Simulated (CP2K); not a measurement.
**GFN2-xTB run of B2NH4F (SMILES NBBF)**

Aim: the energy difference between two shapes of B2NH4F at GFN2-xTB, from 2 runs. 

The results are computed with CP2K 2026.2.

4 further runs of the same task are left out: 1 that didn't finish, 3 set aside as unsound or not needed.

## 1. The molecule

B2NH4F has 8 atoms, charge 0, and is taken as a singlet. As SMILES, `NBBF`. The shape is that of a GFN2-xTB optimisation. This is one conformer, not always the lowest.

Bond lengths: N1–B2 1.383 Å, B2–B3 1.674 Å, B3–F4 1.328 Å, N1–H5 1.008 Å, N1–H6 1.007 Å, B2–H7 1.181 Å, B3–H8 1.187 Å. Angles: N1–B2–B3 124.3°, B2–B3–F4 122.5°, N1–B2–H7 115.3°, B3–B2–H7 120.4°, B2–N1–H5 123.9°, B2–N1–H6 124.1°, B2–B3–H8 125.1°, F4–B3–H8 112.3°, H5–N1–H6 112.0°.

## 2. Energy and forces at GFN2-xTB

The input, job.inp:

```
&GLOBAL
  PROJECT job
  RUN_TYPE ENERGY_FORCE
  PRINT_LEVEL MEDIUM
&END GLOBAL

&FORCE_EVAL
  METHOD QUICKSTEP
  &DFT
    ! Quickstep
    &QS
      METHOD XTB
      EPS_DEFAULT 1.0E-10
      &XTB
        GFN_TYPE TBLITE
        &TBLITE
          METHOD GFN2
        &END TBLITE
        CHECK_ATOMIC_CHARGES F
      &END XTB
    &END QS
    ! cluster boundary conditions
    &POISSON
      PERIODIC NONE
      POISSON_SOLVER ANALYTIC
    &END POISSON
    ! self-consistent field
    &SCF
      SCF_GUESS ATOMIC
      EPS_SCF 1.0E-07
      MAX_SCF 150
      ADDED_MOS 4
      &DIAGONALIZATION
        ALGORITHM STANDARD
      &END DIAGONALIZATION
      &MIXING
        METHOD DIRECT_P_MIXING
        ALPHA 0.4
      &END MIXING
    &END SCF
    &PRINT
      &MOMENTS
        PERIODIC F
        REFERENCE COM
        MAX_MOMENT 1
      &END MOMENTS
      &MO ON
        ENERGIES T
        OCCUPATION_NUMBERS T
        NDIGITS 6
        &EACH
          QS_SCF 0
        &END EACH
        ADD_LAST NUMERIC
      &END MO
      &HIRSHFELD OFF
      &END HIRSHFELD
    &END PRINT
  &END DFT
  &SUBSYS
    &CELL
      ABC 14.2 16.3 14.8
      PERIODIC NONE
    &END CELL
    &COORD
      N     -0.350080     1.301500     0.100750
      B     -0.060000     0.104520    -0.529000
      B      0.332570    -1.312420     0.271140
      F      1.585080    -1.647890     0.556260
      H     -0.604070     2.145920    -0.386640
      H     -0.324530     1.434830     1.098380
      H     -0.135550     0.123290    -1.707570
      H     -0.443420    -2.149750     0.596680
    &END COORD
    &TOPOLOGY
      &CENTER_COORDINATES
      &END CENTER_COORDINATES
    &END TOPOLOGY
  &END SUBSYS
  ! extra output
  &PRINT
    &FORCES ON
    &END FORCES
  &END PRINT
&END FORCE_EVAL
```

Command:

```
$ OMP_NUM_THREADS=1 cp2k.psmp job.inp > job.out
```

The log of the run:

```text
CP2K| version string:                                       CP2K version 2026.2
[...]
 GLOBAL| Method name                                                        CP2K
[...]
 GLOBAL| Run type                                                   ENERGY_FORCE
[...]
                             - Atoms:                                          8
[...]
                             - Spherical basis functions:                     20
[...]
 Number of electrons:                                                         22
[...]
  *** SCF run converged in    15 steps ***
[...]
  Fermi energy:                                                -0.26245757188386
[...]
 TB_DIPOLE| Moment [Debye]         -1.56607805       2.19896933       0.12012331
 TB_DIPOLE| Derivative [a.u.]       0.00000000       0.00000000       0.00000000
[...]
 ENERGY| Total FORCE_EVAL ( QS ) energy [hartree]            -12.207789305775727
 FORCES| Atomic forces [hartree/bohr]
 FORCES|   Atom     x               y               z               |f|
 FORCES|      1 -3.64733359E-05 -2.52659096E-05 -2.02112347E-04   2.06925279E-04
 FORCES|      2 -1.03713551E-05  7.68558170E-05  1.70540567E-05   7.94054310E-05
 FORCES|      3  2.38997509E-04 -1.15395963E-04  6.10984951E-05   2.72339978E-04
 FORCES|      4 -2.28552983E-04  7.95707408E-05 -3.52633113E-05   2.44563836E-04
 FORCES|      5  1.56813753E-05 -7.84698887E-06  5.86361955E-05   6.12019949E-05
 FORCES|      6  2.78757089E-05 -2.50481331E-05  8.91754096E-05   9.67301287E-05
 FORCES|      7 -1.09707467E-06  1.20032230E-05 -7.94044101E-06   1.44336946E-05
 FORCES|      8 -6.05984376E-06  5.12721340E-06  1.93519421E-05   2.09166844E-05
 FORCES| Sum     8.92976014E-17  5.71510070E-17 -5.11404612E-17
 FORCES| Total atomic force                                       1.17710008E-16
[...]
```

Wall time 0.26 s (1 thread of Arm Neoverse V1, shared host).

## 3. The distorted shape, same level

The input, job.inp:

```
&GLOBAL
   PROJECT_NAME job
   RUN_TYPE ENERGY_FORCE
   PRINT_LEVEL MEDIUM
&END GLOBAL

&FORCE_EVAL
   METHOD QS
   &DFT
      &QS
         METHOD XTB
         EPS_DEFAULT 1.0E-10
         &XTB
            GFN_TYPE TBLITE
            &TBLITE
               METHOD GFN2
            &END TBLITE
            CHECK_ATOMIC_CHARGES F
         &END XTB
      &END QS
      &POISSON
         PERIODIC NONE
         POISSON_SOLVER ANALYTIC
      &END POISSON
      &SCF
         SCF_GUESS ATOMIC
         EPS_SCF 1.0E-07
         MAX_SCF 150
         ADDED_MOS 4
         &DIAGONALIZATION
            ALGORITHM STANDARD
         &END DIAGONALIZATION
         &MIXING
            METHOD DIRECT_P_MIXING
            ALPHA 0.4
         &END MIXING
      &END SCF
      &PRINT
         &MOMENTS
            PERIODIC F
            REFERENCE COM
            MAX_MOMENT 1
         &END MOMENTS
         &MO ON
            ENERGIES T
            OCCUPATION_NUMBERS T
            NDIGITS 6
            &EACH
               QS_SCF 0
            &END EACH
            ADD_LAST NUMERIC
         &END MO
         &HIRSHFELD OFF
         &END HIRSHFELD
      &END PRINT
   &END DFT
   &SUBSYS
      &CELL
         ABC 14.2 16.3 14.8
         PERIODIC NONE
      &END CELL
      &COORD
         N     -0.370329     1.296914     0.119800
         B     -0.053971     0.121625    -0.493576
         B      0.342516    -1.300215     0.296220
         F      1.588000    -1.636751     0.543455
         H     -0.645928     2.130132    -0.373765
         H     -0.309635     1.457275     1.079548
         H     -0.135970     0.092842    -1.718986
         H     -0.433558    -2.142624     0.590569
      &END COORD
      &TOPOLOGY
         &CENTER_COORDINATES
         &END CENTER_COORDINATES
      &END TOPOLOGY
   &END SUBSYS
   &PRINT
      &FORCES ON
      &END FORCES
   &END PRINT
&END FORCE_EVAL
```

Command:

```
$ OMP_NUM_THREADS=1 cp2k.psmp -i job.inp -o job.out
```

The log of the run:

```text
CP2K| version string:                                       CP2K version 2026.2
[...]
 GLOBAL| Method name                                                        CP2K
[...]
 GLOBAL| Run type                                                   ENERGY_FORCE
[...]
                             - Atoms:                                          8
[...]
                             - Spherical basis functions:                     20
[...]
 Number of electrons:                                                         22
[...]
  *** SCF run converged in    15 steps ***
[...]
  Fermi energy:                                                -0.25872660747985
[...]
 TB_DIPOLE| Moment [Debye]         -1.51762018       2.27529255       0.31858843
 TB_DIPOLE| Derivative [a.u.]       0.00000000       0.00000000       0.00000000
[...]
 ENERGY| Total FORCE_EVAL ( QS ) energy [hartree]            -12.205453855386917
 FORCES| Atomic forces [hartree/bohr]
 FORCES|   Atom     x               y               z               |f|
 FORCES|      1 -4.18228611E-03  1.11800694E-02 -2.27131940E-02   2.56588124E-02
 FORCES|      2  1.11493700E-03 -1.72121314E-02 -2.17526720E-02   2.77611111E-02
 FORCES|      3 -7.02427893E-03  4.51337625E-03 -4.85439959E-03   9.65796329E-03
 FORCES|      4  9.86672452E-03 -3.68017759E-03  3.13188584E-03   1.09865677E-02
 FORCES|      5 -3.63851749E-04  1.42298122E-03 -1.77524655E-03   2.30407551E-03
 FORCES|      6  1.11117888E-03  3.20769215E-03  2.99504854E-02   3.01422557E-02
 FORCES|      7  5.87983046E-04  2.15573816E-03  1.65994255E-02   1.67491450E-02
 FORCES|      8 -1.11040666E-03 -1.58754825E-03  1.41371542E-03   2.39831267E-03
 FORCES| Sum     4.35849273E-17 -1.29020059E-16 -6.00648004E-17
 FORCES| Total atomic force                                       1.48840860E-16
[...]
```

Run time: 0.26 s. Hardware: 1 thread of Arm Neoverse V1, shared host.

## 4. Outcome

At GFN2-xTB:

```
                                                  quantity         value
                                 first shape: total energy  -12.20779 Eh
    first shape: dipole moment (from atomic charges alone)        2.70 D
                                  first shape: HOMO energy     -10.06 eV
                                  first shape: LUMO energy      -6.25 eV
                                first shape: HOMO–LUMO gap       3.81 eV
                     first shape: largest force on an atom    0.014 eV/Å
                             distorted shape: total energy  -12.20545 Eh
distorted shape: dipole moment (from atomic charges alone)        2.75 D
                              distorted shape: HOMO energy      -9.98 eV
                              distorted shape: LUMO energy      -6.14 eV
                            distorted shape: HOMO–LUMO gap       3.84 eV
                 distorted shape: largest force on an atom    1.550 eV/Å
                    energy change with the atoms displaced      0.064 eV
```

What this shows: With the atoms displaced the energy rises by 0.06 eV (1.5 kcal/mol). The dipole (first shape) comes from point charges on the atoms alone, without atomic dipoles, so it is partial. The dipole (distorted shape) comes from point charges on the atoms alone, without atomic dipoles, so it is partial.
